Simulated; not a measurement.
# Cu12CO slab: relaxing the atoms, phonons and single point

Aim: for Cu12CO slab, 5 runs in a chain (relaxing the atoms, phonons and single point).

Method: DFT PBE, scalar-relativistic, plane waves, PAW, and further levels as typed in the inputs.

## Step 1: Starting point

It takes space group Cm (No. 8, monoclinic). The conventional cell has a = 8.855 Å, b = 5.112 Å, c = 20.174 Å, α = 90.00°, β = 90.00°, γ = 90.00°. Around Cu (site symmetry m) lie 9 Cu at 2.56 Å. Cu (site symmetry 1) is surrounded by 9 Cu at 2.56 Å. Cu (site symmetry 1) is surrounded by 12 Cu at 2.56 Å. Cu (site symmetry m) is surrounded by 12 Cu at 2.56 Å. Cu (site symmetry 1) has 1 C at 1.93 Å as nearest neighbours. Around Cu (site symmetry m) lie 9 Cu at 2.56 Å and 1 C at 2.65 Å. Only part of the 11 independent sites is listed.

As a file:

```cif
data_structure
_symmetry_space_group_name_H-M 'Cm'
_symmetry_Int_Tables_number 8
_cell_length_a 8.8549
_cell_length_b 5.1124
_cell_length_c 20.1742
_cell_angle_alpha 90.000
_cell_angle_beta 90.000
_cell_angle_gamma 90.000
_cell_volume 913.28
loop_
_atom_site_label
_atom_site_type_symbol
_atom_site_symmetry_multiplicity
_atom_site_Wyckoff_symbol
_atom_site_fract_x
_atom_site_fract_y
_atom_site_fract_z
_atom_site_occupancy
Cu1 Cu 2 a 0.33333 0.50000 0.39655 1
Cu2 Cu 2 a 0.33333 0.00000 0.39655 1
Cu3 Cu 4 b 0.58333 0.25000 0.39655 1
Cu4 Cu 4 b 0.41667 0.75000 0.50000 1
Cu5 Cu 2 a 0.66667 0.50000 0.50000 1
Cu6 Cu 2 a 0.66667 0.00000 0.50000 1
Cu7 Cu 4 b 0.25000 0.75000 0.60345 1
Cu8 Cu 2 a 0.50000 0.50000 0.60345 1
Cu9 Cu 2 a 0.50000 0.00000 0.60345 1
C1 C 2 a 0.25000 0.50000 0.67533 1
O1 O 2 a 0.25000 0.50000 0.73332 1
```

## Step 2: Relaxing the atoms: Cu12CO slab, no spin

Contents of input.yaml:

```yaml
crystal:
  lattice:
    - [5.112382028, 0.0, 0.0]
    - [2.556191014, 4.4274527101, 0.0]
    - [0.0, 0.0, 20.1742424462]
  atoms:
    - { symbol: Cu, position: [0.1666666667, 0.1666666667, 0.3965452493] }
    - { symbol: Cu, position: [0.6666666667, 0.1666666667, 0.3965452493] }
    - { symbol: Cu, position: [0.1666666667, 0.6666666667, 0.3965452493] }
    - { symbol: Cu, position: [0.6666666667, 0.6666666667, 0.3965452493] }
    - { symbol: Cu, position: [-0.1666666667, 0.3333333333, 0.5] }
    - { symbol: Cu, position: [0.3333333333, 0.3333333333, 0.5] }
    - { symbol: Cu, position: [-0.1666666667, 0.8333333333, 0.5] }
    - { symbol: Cu, position: [0.3333333333, 0.8333333333, 0.5] }
    - { symbol: Cu, position: [0.0, 0.0, 0.6034547507] }
    - { symbol: Cu, position: [0.5, 0.0, 0.6034547507] }
    - { symbol: Cu, position: [0.0, 0.5, 0.6034547507] }
    - { symbol: Cu, position: [0.5, 0.5, 0.6034547507] }
    - { symbol: C, position: [0.25, 0.0, 0.6753285771] }
    - { symbol: O, position: [0.25, 0.0, 0.7333233199] }
scf:
  occupations: { method: gaussian, width: 0.1 }
output:
  forces: true
hamiltonian:
  xc: pbe
kpoints:
  mp_grid: { grid: [4, 4, 1] }
efield:
  axis: 3
  dipole_correction: true
relax:
  f_tol: 0.01
  max_steps: 80
  constraints: [{ sites: [0, 1, 2, 3] }]
```

Run with:

```sh
dft run input.yaml --threads 8 --pin off --max-ram 20480MiB --backend cpu --events-out ev --progress --plain --runs-dir out
```

Output (excerpt; [...] marks lines left out):

```text
Warning: RAYON_NUM_THREADS=8 ignored (pool sized by the plan → 8); use --threads N
[...]
Pseudopotentials: kind: paw
Pseudopotential: Cu, paw, valence charge 19, recommended cutoff 420 eV (normal), Cu.paw
Pseudopotential: C, paw, valence charge 4, recommended cutoff 420 eV (normal), C.paw
Pseudopotential: O, paw, valence charge 6, recommended cutoff 420 eV (normal), O.paw
Functional definition: PBE
[...]
Crystal: 14 atoms, lattice volume = 456.641 Å³
Basis set: ecut = 420 eV, 8965 PW (Γ), exchange–correlation on 72×72×270 points (8 copies of the dense FFT grid, shifted against one another)
Bands: 143, of which v1, the nominal top of the filled ones, is band 119 counted from 1 (118 counted from 0)
Symmetry: 2 space group operations
Space group: Cm (ITA 8), of the structure as read, at distance tolerance 7.7e-5 Å
k-points: 7 of 16 (time reversal used)
[...]
SCF iter   1: F=—  HF=-80315.598347 eV  |F-HF|=—  |Δ(HF+E_count)|=         —  Δρ=4.28e-3  dr2=1.48e-1  ethr=1.77e-3  p=-0.139 e·Å  D=-5.52e-2 V/Å  ΔV_dip=1.11 eV  dr2_dipole=5.26e-3  V_vac-E_F(+/−)=5.80/4.69 eV  ⟨swp⟩=7.3  Hψ=4489  notcnv=0  defer=55
[...]
WARN: efield: at this solve's end the planar-averaged density reaches 3.84e-5 e/Å³ inside the ramp window [0.9654, 0.1645] (bound 1e-5 e/Å³), and -2.95e-5 e/Å³ on another of its planes; by the running means of the window's planes the mean density over a ramp is at most 1.27e-5 e/Å³, which [...]
  atom   1  Cu     0.00000000    -0.00094960    -0.01201795
  atom   2  Cu     0.00000000    -0.03505189     0.00372539
  atom   3  Cu    -0.02990787     0.01636813     0.00422165
  atom   4  Cu     0.02990787     0.01636813     0.00422165
  atom   5  Cu    -0.00010190     0.00008532    -0.00051020
  atom   6  Cu     0.00010190     0.00008532    -0.00051020
  atom   7  Cu     0.00000000     0.00111582    -0.00024213
  atom   8  Cu     0.00000000    -0.00034364     0.00045132
[...]
--- Relaxed structure (11 steps of the walk, 11 accepted, 0 SCFs on fresh bases) ---
  F+E_penalty+E_count = -80315.71559241 eV   max|allowed force component| = 1.116e-3 eV/Å
  atoms:
    - { symbol: Cu, position: [0.16666666664999996, 0.1666666667, 0.3965452493] }
    - { symbol: Cu, position: [0.66666666665, 0.1666666667, 0.3965452493] }
    - { symbol: Cu, position: [0.16666666665000002, 0.6666666667, 0.3965452493] }
    - { symbol: Cu, position: [0.6666666666499999, 0.6666666667, 0.3965452493] }
    - { symbol: Cu, position: [-0.16477179744021667, 0.33219650917514515, 0.4986445850772324] }
    - { symbol: Cu, position: [0.33257528826507143, 0.33219650917514515, 0.4986445850772324] }
    - { symbol: Cu, position: [-0.16652602313649967, 0.8330520462729992, 0.5025936213369677] }
    - { symbol: Cu, position: [0.3325447315259725, 0.8349105369480547, 0.4986392400151139] }
    - { symbol: Cu, position: [-0.0008930646551342732, -0.001546547341903877, 0.60445889770977] }
    - { symbol: Cu, position: [0.5024396119970382, -0.001546547341903877, 0.60445889770977] }
    - { symbol: Cu, position: [-0.0008948960558077257, 0.5017897921116155, 0.604430075733055] }
    - { symbol: Cu, position: [0.5002032238503278, 0.4995935522993443, 0.5984690785871072] }
    - { symbol: C, position: [0.16686935980582607, 0.16626128038834784, 0.6723934247881637] }
    - { symbol: O, position: [0.16674819794496346, 0.1665036041100731, 0.7306827416168257] }
```

Run time: 80 s. Hardware: 8 threads of Arm Neoverse N1, shared host; peak memory 1.9 GiB.

Relaxation path:

```
step  E - E(step 1) (eV/cell)  largest force component (eV/Å)
   1                   0.0000                          0.4021
   2                  -0.0166                          0.2613
   3                  -0.0301                          0.0886
   4                  -0.0321                          0.1179
   5                  -0.0448                          0.9269
   6                  -0.0734                          0.9883
   7                  -0.1083                          0.6614
   8                  -0.1200                          0.3114
   9                  -0.1345                          0.0115
  10                  -0.1345                          0.0118
  11                  -0.1346                          0.0011
```

Step 1 is the start.

A dipole layer in the vacuum cancels the field that periodic copies would set up if the slab's two faces differ.

Atoms 1, 2, 3, 4 (counted from 1; the input counts from 0) are held at their places.

## Step 3: Phonons

It takes the final geometry of step 2.

Contents of input.yaml:

```yaml
crystal:
  lattice:
    - [5.112382028, 0.0, 0.0]
    - [2.556191014, 4.4274527101, 0.0]
    - [0.0, 0.0, 20.1742424462]
  atoms:
    - { symbol: Cu, position: [0.1666666666, 0.1666666667, 0.3965452493] }
    - { symbol: Cu, position: [0.6666666666, 0.1666666667, 0.3965452493] }
    - { symbol: Cu, position: [0.1666666667, 0.6666666667, 0.3965452493] }
    - { symbol: Cu, position: [0.6666666666, 0.6666666667, 0.3965452493] }
    - { symbol: Cu, position: [-0.1647717974, 0.3321965092, 0.4986445851] }
    - { symbol: Cu, position: [0.3325752883, 0.3321965092, 0.4986445851] }
    - { symbol: Cu, position: [-0.1665260231, 0.8330520463, 0.5025936213] }
    - { symbol: Cu, position: [0.3325447315, 0.8349105369, 0.49863924] }
    - { symbol: Cu, position: [-0.0008930647, -0.0015465473, 0.6044588977] }
    - { symbol: Cu, position: [0.502439612, -0.0015465473, 0.6044588977] }
    - { symbol: Cu, position: [-0.0008948961, 0.5017897921, 0.6044300757] }
    - { symbol: Cu, position: [0.5002032239, 0.4995935523, 0.5984690786] }
    - { symbol: C, position: [0.1668693598, 0.1662612804, 0.6723934248] }
    - { symbol: O, position: [0.1667481979, 0.1665036041, 0.7306827416] }
scf:
  occupations: { method: gaussian, width: 0.1 }
output: {}
hamiltonian:
  xc: pbe
kpoints:
  mp_grid: { grid: [4, 4, 1] }
efield:
  axis: 3
  dipole_correction: true
phonons:
  method: fd
  supercell: [1, 1, 1]
  amplitude: 0.015
  rigid_motions: translations
  displaced_sites: [12, 13]
```

Run with:

```sh
dft run input.yaml --threads 8 --pin off --max-ram 20480MiB --backend cpu --events-out ev --progress --plain --runs-dir out
```

Output (excerpt; [...] marks lines left out):

```text
Warning: RAYON_NUM_THREADS=8 ignored (pool sized by the plan → 8); use --threads N
[...]
[... 5 set-up lines as earlier in the session ...]
[...]
Crystal: 14 atoms, lattice volume = 456.641 Å³
Basis set: ecut = 420 eV, 8965 PW (Γ), exchange–correlation on 72×72×270 points (8 copies of the dense FFT grid, shifted against one another)
Bands: 143, of which v1, the nominal top of the filled ones, is band 119 counted from 1 (118 counted from 0)
[... 1 set-up line as earlier in the session ...]
k-points: 7 of 16 (time reversal used)
[...]
SCF iter   1: F=—  HF=-80315.730484 eV  |F-HF|=—  |Δ(HF+E_count)|=         —  Δρ=4.27e-3  dr2=1.35e-1  ethr=1.77e-3  p=-0.153 e·Å  D=-6.05e-2 V/Å  ΔV_dip=1.22 eV  dr2_dipole=3.08e-3  V_vac-E_F(+/−)=5.90/4.68 eV  ⟨swp⟩=7.4  Hψ=4477  notcnv=0  defer=55
[...]
WARN: efield: at this solve's end the planar-averaged density reaches 3.21e-5 e/Å³ inside the ramp window [0.9640, 0.1632] (bound 1e-5 e/Å³), and -2.35e-5 e/Å³ on another of its planes; by the running means of the window's planes the mean density over a ramp is at most 1.21e-5 e/Å³, which [...]
  atom   8  Cu     0.00000000    -0.00033627     0.00045105
[...]
--- Band table (eV; the first three rows and the last of 7) ---
[...]
--- Phonons: 8 displaced members + reference (amplitude 0.015 Å, Σ member SCF iterations 77) ---
  symmetry images taken by strict's conditions (phonons.symmetry_images: auto; settled by no image being taken that strict refuses)
  force constants formed among 2 of 14 sites (C 12, O 13); the other 12 at rest. The modes move the named sites alone.
  the frequencies, the zero-point energy and the sums are of the block with the acoustic sum rule laid on its rows. Row sums over every site: 1.7e-4 eV/Å² at the most
  transpose residual: 2.7e-3 eV/Å²
  largest component of a force at the reference: 1.1e-3 eV/Å on a named site, 3.5e-2 eV/Å on a site at rest
  frequencies among the named sites at Γ of the cell (cm⁻¹): 130.63 131.01 251.57 254.32 292.61 1825.50
  unstable modes among the named sites: 0
  frequencies as built, with no sum rule (cm⁻¹): 130.63 131.01 251.57 254.32 292.61 1825.50
  zero-point energy: 0.178887 eV/cell   skipped modes (ω ≤ 0): 0
  not written: the harmonic force-constant file, the file of eigenvectors (these modes' are written with the force constants), the density of states and the dispersion, which are of every site
```

It took 1.9 min on 8 threads of Arm Neoverse N1, shared host; peak memory 2.5 GiB.

## Step 4: Single point: HSE06

It takes the final geometry of step 2.

input.yaml, as its differences from that of step 3:

```diff
@@ -22,5 +22,6 @@
   occupations: { method: gaussian, width: 0.1 }
-output: {}
+output:
+  forces: true
 hamiltonian:
-  xc: pbe
+  xc: hse06
 kpoints:
@@ -30,7 +31 @@
   dipole_correction: true
-phonons:
-  method: fd
-  supercell: [1, 1, 1]
-  amplitude: 0.015
-  rigid_motions: translations
-  displaced_sites: [12, 13]
```

Run with:

```sh
dft run input.yaml --threads 8 --pin off --max-ram 20480MiB --backend cpu --events-out ev --progress --plain --runs-dir out
```

Output (excerpt; [...] marks lines left out):

```text
Warning: RAYON_NUM_THREADS=8 ignored (pool sized by the plan → 8); use --threads N
[...]
[... 4 set-up lines as earlier in the session ...]
Functional definition: HSE06
[...]
Crystal: 14 atoms, lattice volume = 456.641 Å³
Basis set: ecut = 420 eV, 8965 PW (Γ), exchange–correlation on 72×72×270 points (8 copies of the dense FFT grid, shifted against one another)
Bands: 143, of which v1, the nominal top of the filled ones, is band 119 counted from 1 (118 counted from 0)
[... 2 set-up lines as earlier in the session ...]
k-points: 7 of 16 (time reversal used)
[...]
WARN: efield: at this solve's end the planar-averaged density reaches 3.25e-5 e/Å³ inside the ramp window [0.9640, 0.1632] (bound 1e-5 e/Å³), and -2.37e-5 e/Å³ on another of its planes; by the running means of the window's planes the mean density over a ramp is at most 1.23e-5 e/Å³, which [...]
Free energy (F): -80303.034906 eV
Frozen-core exchange: fock
[...]
E sigma→0 (E₀):  -80303.027556 eV
Entropy (-TS):   -0.014701 eV (-1.050 meV/atom)
Fermi energy:    2.119387 eV
Dipole field:    D = -0.044167 V/Å  (p = -0.111459 e·Å, saw-weighted, corrected)
Work function:   Φ+ = 5.4412 eV   Φ− = 4.5501 eV
Levels:          The Fermi level and band energies are counted from a zero that moves with the ramp; work functions are not
[...]
--- Forces (eV/Å), atoms counted from 1 ---
  atom   1  Cu     0.00000000    -0.00081412     0.15373481
  atom   2  Cu     0.00000000    -0.00839528     0.03526104
  atom   3  Cu    -0.00668080     0.00328829     0.03621218
  atom   4  Cu     0.00668080     0.00328829     0.03621218
  atom   5  Cu     0.04712734    -0.02711632    -0.01728688
  atom   6  Cu    -0.04712734    -0.02711632    -0.01728688
  atom   7  Cu     0.00000000     0.00118584     0.10255083
  atom   8  Cu     0.00000000     0.05401029    -0.01658074
[...]
--- Band table (eV; the first three rows and the last of 7) ---
[...]
  guard bands above this table: 21 of the run's 143 bands. The solve was not asked for them (output.publish_guard_bands: true or output.eigenvalues: true publishes all)
```

Wall time 5.4 min (8 threads of Arm Neoverse N1, shared host); peak memory 8 GiB.

## Step 5: Single point

It takes the final geometry of step 2: 1 atom is moved. The density is read from an earlier step.

input.yaml, as its differences from that of step 4:

```diff
@@ -19,3 +19,3 @@
     - { symbol: C, position: [0.1668693598, 0.1662612804, 0.6723934248] }
-    - { symbol: O, position: [0.1667481979, 0.1665036041, 0.7306827416] }
+    - { symbol: O, position: [0.1667481979, 0.1665036041, 0.7291956969] }
 scf:
@@ -31 +31,7 @@
   dipole_correction: true
+checkpoint:
+  read: start.run
+  write: ck
+  compress: false
+  write_wavefunctions: false
+  write_every: 100000
```

Run with:

```sh
dft run input.yaml --threads 8 --pin off --max-ram 20480MiB --backend cpu --events-out ev --progress --plain --runs-dir out
```

Output (excerpt; [...] marks lines left out):

```text
Warning: checkpoint.read: the run can stay near the saved state's solution: 1 site(s) moved relative to the saved geometry (max |Δs| = 1.487e-3 fractional); the SCF starts from the saved state under `checkpoint.density_extrapolation: transplant`, in force with no word given. A run without [...]
Warning: checkpoint.read: the saved run's efield ramp began at efield.ramp_position = 0.013614, but the saved density leaves too little vacuum round it, so this run places its ramp from its own atoms (work_function.ramp_position in the report). The Fermi level and the eigenvalues can then [...]
Warning: RAYON_NUM_THREADS=8 ignored (pool sized by the plan → 8); use --threads N
[...]
[... 5 set-up lines as earlier in the session ...]
[...]
Crystal: 14 atoms, lattice volume = 456.641 Å³
[...]
Stability not checked: this state was not tested for a lower state beside it, because the functional holds exact exchange (a hybrid, or Hartree-Fock), whose exchange loop this test does not read (fock_operator; see scf.lower_state_search)
Free energy (F): -80303.053768 eV
Frozen-core exchange: fock
[...]
E sigma→0 (E₀):  -80303.046337 eV
Entropy (-TS):   -0.014863 eV (-1.062 meV/atom)
Fermi energy:    2.205995 eV
Dipole field:    D = -0.033485 V/Å  (p = -0.084502 e·Å, saw-weighted, corrected)
Work function:   Φ+ = 5.2164 eV   Φ− = 4.5407 eV
Levels:          The Fermi level and band energies are counted from a zero that moves with the ramp; work functions are not
[...]
--- Forces (eV/Å), atoms counted from 1 ---
  atom   1  Cu     0.00000000    -0.00081876     0.15812846
  atom   2  Cu     0.00000000    -0.01064041     0.03881253
  atom   3  Cu    -0.00862382     0.00442417     0.03980127
  atom   4  Cu     0.00862382     0.00442417     0.03980127
  atom   5  Cu     0.04937386    -0.02841261    -0.01828474
  atom   6  Cu    -0.04937386    -0.02841261    -0.01828474
  atom   7  Cu     0.00000000     0.00120072     0.09961382
  atom   8  Cu     0.00000000     0.05660792    -0.01759725
[...]
--- Band table (eV; the first three rows and the last of 7) ---
[...]
  guard bands above this table: 21 of the run's 143 bands. The solve was not asked for them (output.publish_guard_bands: true or output.eigenvalues: true publishes all)
```

Run time: 5.5 min. Hardware: 8 threads of Arm Neoverse N1, shared host; peak memory 8 GiB.

## Step 6: Single point

It takes the final geometry of step 2: 2 atoms are moved. The density is read from an earlier step.

input.yaml, as its differences from that of step 5:

```diff
@@ -18,4 +18,4 @@
     - { symbol: Cu, position: [0.5002032239, 0.4995935523, 0.5984690786] }
-    - { symbol: C, position: [0.1668693598, 0.1662612804, 0.6723934248] }
-    - { symbol: O, position: [0.1667481979, 0.1665036041, 0.7291956969] }
+    - { symbol: C, position: [0.1668693598, 0.1662612804, 0.6731369471] }
+    - { symbol: O, position: [0.1667481979, 0.1665036041, 0.7299392193] }
 scf:
```

Run with:

```sh
dft run input.yaml --threads 8 --pin off --max-ram 20480MiB --backend cpu --events-out ev --progress --plain --runs-dir out
```

Output (excerpt; [...] marks lines left out):

```text
Warning: checkpoint.read: the run can stay near the saved state's solution: 2 site(s) moved relative to the saved geometry (max |Δs| = 7.435e-4 fractional); the SCF starts from the saved state under `checkpoint.density_extrapolation: transplant`, in force with no word given. A run without [...]
Warning: checkpoint.read: the saved run's efield ramp began at efield.ramp_position = 0.013614, but the saved density leaves too little vacuum round it, so this run places its ramp from its own atoms (work_function.ramp_position in the report). The Fermi level and the eigenvalues can then [...]
Warning: RAYON_NUM_THREADS=8 ignored (pool sized by the plan → 8); use --threads N
[...]
[... 5 set-up lines as earlier in the session ...]
[...]
Crystal: 14 atoms, lattice volume = 456.641 Å³
[...]
Stability not checked: this state was not tested for a lower state beside it, because the functional holds exact exchange (a hybrid, or Hartree-Fock), whose exchange loop this test does not read (fock_operator; see scf.lower_state_search)
Free energy (F): -80303.055885 eV
Frozen-core exchange: fock
[...]
E sigma→0 (E₀):  -80303.048312 eV
Entropy (-TS):   -0.015146 eV (-1.082 meV/atom)
Fermi energy:    2.210355 eV
Dipole field:    D = -0.032806 V/Å  (p = -0.082788 e·Å, saw-weighted, corrected)
Work function:   Φ+ = 5.2033 eV   Φ− = 4.5414 eV
Levels:          The Fermi level and band energies are counted from a zero that moves with the ramp; work functions are not
[...]
--- Forces (eV/Å), atoms counted from 1 ---
  atom   1  Cu     0.00000000    -0.00081703     0.15754875
  atom   2  Cu     0.00000000    -0.01054745     0.04049178
  atom   3  Cu    -0.00855404     0.00438580     0.04148418
  atom   4  Cu     0.00855404     0.00438580     0.04148418
  atom   5  Cu     0.05143586    -0.02960451    -0.01547399
  atom   6  Cu    -0.05143586    -0.02960451    -0.01547399
  atom   7  Cu     0.00000000     0.00120111     0.10107153
  atom   8  Cu     0.00000000     0.05900023    -0.01478037
[...]
--- Band table (eV; the first three rows and the last of 7) ---
[...]
  guard bands above this table: 21 of the run's 143 bands. The solve was not asked for them (output.publish_guard_bands: true or output.eigenvalues: true publishes all)
```

Run time: 5.5 min. Hardware: 8 threads of Arm Neoverse N1, shared host; peak memory 8 GiB.

## Step 7: Results

| step | level | energy above the lowest (eV) | gap on the mesh (eV) | time |
| --- | --- | --- | --- | --- |
| 2 | PBE | n/a | n/a | 80 s |
| 4 | HSE06 | 0.021 | 0.00 | 5.4 min |
| 5 | HSE06 | 0.002 | 0.00 | 5.5 min |
| 6 | HSE06 | 0.000 | 0.00 | 5.5 min |

Energies compare only among runs of one formula, size, charge, level and basis; each such set counts from its lowest member.

| quantity | value |
| --- | --- |
| local modes (step 3) | 131, 131, 252, 254, 293, 1826 cm⁻¹ |

What this shows: The modes of step 3 move 2 of the 14 atoms alone, the rest held, so they are local, harmonic estimates and the soft ones are least sound. Spin polarisation is off in the runs that give these values; a magnetic solution could lie lower.
